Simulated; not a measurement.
# CH6AlISn: rigid scan of one bond length from a Python script

How does the energy of CH6AlISn change as one bond is stretched? Wanted for CH6AlISn: a rigid scan of one bond length.

All numbers are computed with an electronic-structure code through its Python package. Level of theory: PBE/def2-SVP.

## (1) The structure

Bond lengths: C1–Al2 1.944 Å, Al2–Sn3 2.610 Å, Al2–I4 2.528 Å, C1–H5 1.171 Å, C1–H6 1.136 Å, C1–H7 1.111 Å, Sn3–H8 1.731 Å, Sn3–H9 1.803 Å, Sn3–H10 1.771 Å. Angles (14 of 15 angles, heavy atoms first): C1–Al2–Sn3 118.8°, C1–Al2–I4 121.8°, Sn3–Al2–I4 119.4°, Al2–C1–H5 109.4°, Al2–C1–H6 112.3°, Al2–C1–H7 113.4°, Al2–Sn3–H8 111.4°, Al2–Sn3–H9 110.7°, Al2–Sn3–H10 110.5°, H5–C1–H6 105.0°, H5–C1–H7 107.6°, H6–C1–H7 108.8°, H8–Sn3–H9 109.8°, H8–Sn3–H10 107.3°.

No structure file is read: the coordinates are typed or built in the script.

## (2) The script

The input, run_scan.py:

```python
import dft as az
import numpy as np

config = {
    'basis': 'def2-SVP',
    'functional': 'pbe',
}

GEOMETRY = '''
C    -0.71410    1.65260   -0.74710
Al   -0.64090   -0.27760   -0.52340
Sn    1.15050   -1.29050    1.08240
I    -2.17870   -1.82400   -1.80100
H    -1.57790    1.92580   -1.48880
H    -0.97550    2.18900    0.21910
H     0.22540    2.08490   -1.15280
H     1.08640   -3.02040    1.08870
H     0.92820   -0.66630    2.75930
H     2.77980   -0.82480    0.56660
'''


def main() -> None:
    molecule = az.Crystal.molecule()
    for line in GEOMETRY.strip().splitlines():
        symbol, *xyz = line.split()
        molecule = molecule.atom(symbol, [float(v) for v in xyz])

    symbols = [site.symbol for site in molecule.cartesian_sites]
    start = np.array([site.position_ang for site in molecule.cartesian_sites])
    axis = (start[8] - start[2]) / np.linalg.norm(start[8] - start[2])
    moving = [8]
    lengths, energies = [1.587, 1.659, 1.731, 1.803, 1.875, 1.947, 2.019, 2.128], []
    for length in lengths:
        xyz = start.copy()
        xyz[moving] += (length - np.linalg.norm(start[8] - start[2])) * axis
        point = az.Crystal.molecule()
        for symbol, xyz in zip(symbols, xyz):
            point = point.atom(symbol, xyz.tolist())
        setup = point.calculation().basis(gaussian=config['basis']).functional(config['functional'])
        rep = setup.run().report
        energies.append(rep['free_energy_ev'])
        print(f'r = {length:6.3f} A  E = {energies[-1]:.5f} eV  <S^2> = {abs(rep["mean_field"]["state"]["spin_squared"]):.3f}')

    fit = np.polynomial.Polynomial.fit(lengths, np.array(energies) - min(energies), 4).convert()
    roots = [r.real for r in fit.deriv().roots() if abs(r.imag) < 1e-9 and fit.deriv(2)(r.real) > 0]
    r_e = min(roots, key=lambda r: abs(r - lengths[int(np.argmin(energies))]))
    print(f'minimum of the fit at {r_e:.4f} A, force constant {fit.deriv(2)(r_e):.2f} eV/A^2')


if __name__ == '__main__':
    main()
```

## (3) What the engine is handed

The package turns the script's settings into the engine's input (first run):

```yaml
crystal:
  periodic: [false, false, false]
  atoms:
    - { symbol: C, position_ang: [-0.7141, 1.6526, -0.7471] }
    - { symbol: Al, position_ang: [-0.6409, -0.2776, -0.5234] }
    - { symbol: Sn, position_ang: [1.1505, -1.2905, 1.0824] }
    - { symbol: I, position_ang: [-2.1787, -1.824, -1.801] }
    - { symbol: H, position_ang: [-1.5779, 1.9258, -1.4888] }
    - { symbol: H, position_ang: [-0.9755, 2.189, 0.2191] }
    - { symbol: H, position_ang: [0.2254, 2.0849, -1.1528] }
    - { symbol: H, position_ang: [1.0864, -3.0204, 1.0887] }
    - { symbol: H, position_ang: [0.9548384615102637, -0.74109859502792, 2.5583551682116004] }
    - { symbol: H, position_ang: [2.7798, -0.8248, 0.5666] }
basis:
  gaussian:
    orbitals: def2-SVP
hamiltonian:
  xc: pbe
```

## (4) Launch

The run is started by

```sh
$ python run_scan.py
```

The log of the run:

```text
r =  1.587 A  E = -21656.24233 eV  <S^2> = 0.000
r =  1.659 A  E = -21656.36608 eV  <S^2> = 0.000
r =  1.731 A  E = -21656.40352 eV  <S^2> = 0.000
r =  1.803 A  E = -21656.37614 eV  <S^2> = 0.000
r =  1.875 A  E = -21656.30063 eV  <S^2> = 0.000
r =  1.947 A  E = -21656.18998 eV  <S^2> = 0.000
r =  2.019 A  E = -21656.05431 eV  <S^2> = 0.000
r =  2.128 A  E = -21655.81827 eV  <S^2> = 0.000
minimum of the fit at 1.7334 A, force constant 12.43 eV/A^2
```

It took 24 s on 1 thread of Intel Xeon Platinum 8488C (Sapphire Rapids), shared host; peak memory 0.24 GiB.

## (5) Inputs of later runs

The engine's inputs for some of the other runs:

Run 2, against run 1:

```diff
@@ -12 +12 @@
-    - { symbol: H, position_ang: [0.9548384615102637, -0.74109859502792, 2.5583551682116004] }
+    - { symbol: H, position_ang: [0.9459615675145101, -0.7161730114375042, 2.6253172174310304] }
```

Run 3, against run 1:

```diff
@@ -12 +12 @@
-    - { symbol: H, position_ang: [0.9548384615102637, -0.74109859502792, 2.5583551682116004] }
+    - { symbol: H, position_ang: [0.9370846735187565, -0.6912474278470885, 2.6922792666504605] }
```

Run 5, against run 1:

```diff
@@ -12 +12 @@
-    - { symbol: H, position_ang: [0.9548384615102637, -0.74109859502792, 2.5583551682116004] }
+    - { symbol: H, position_ang: [0.9193308855272492, -0.641396260666257, 2.82620336508932] }
```

Lines on the test bed's own set-up are left out of the output.

## (6) What each run gave

One row for each of the 8 runs:

```tsv
run	distance (Å)	energy from run 3 (eV)	SCF cycles	CPU time (s)
1	1.59	0.1612	16	2.5
2	1.66	0.0374	16	2.5
3	1.73	0.0000	16	2.2
4	1.80	0.0274	18	3
5	1.88	0.1029	18	3.3
6	1.95	0.2135	18	2.6
7	2.02	0.3492	18	3.9
8	2.13	0.5853	18	2.9
```

## (7) Results

| quantity | value |
| --- | --- |
| bond length at the fit's minimum | 1.7334 Å |
| runs compared | 8 |
| range of energy | 0.585 eV |
| lowest point, distance (Å) | 1.73 |

**Reading.** The lowest point, at 1.73, lies inside the range. The ends stand 0.161 and 0.585 eV above it. The distance scanned is the script's pair 2, 8. Reading the output:
- The rest of the molecule is held rigid at a force-field or estimated start geometry, and the basis set is modest; single-reference methods fail as a bond breaks.
- def2 sets replace the cores of elements past krypton by effective core potentials.
- The orbitals are restricted, so S² is zero by construction.
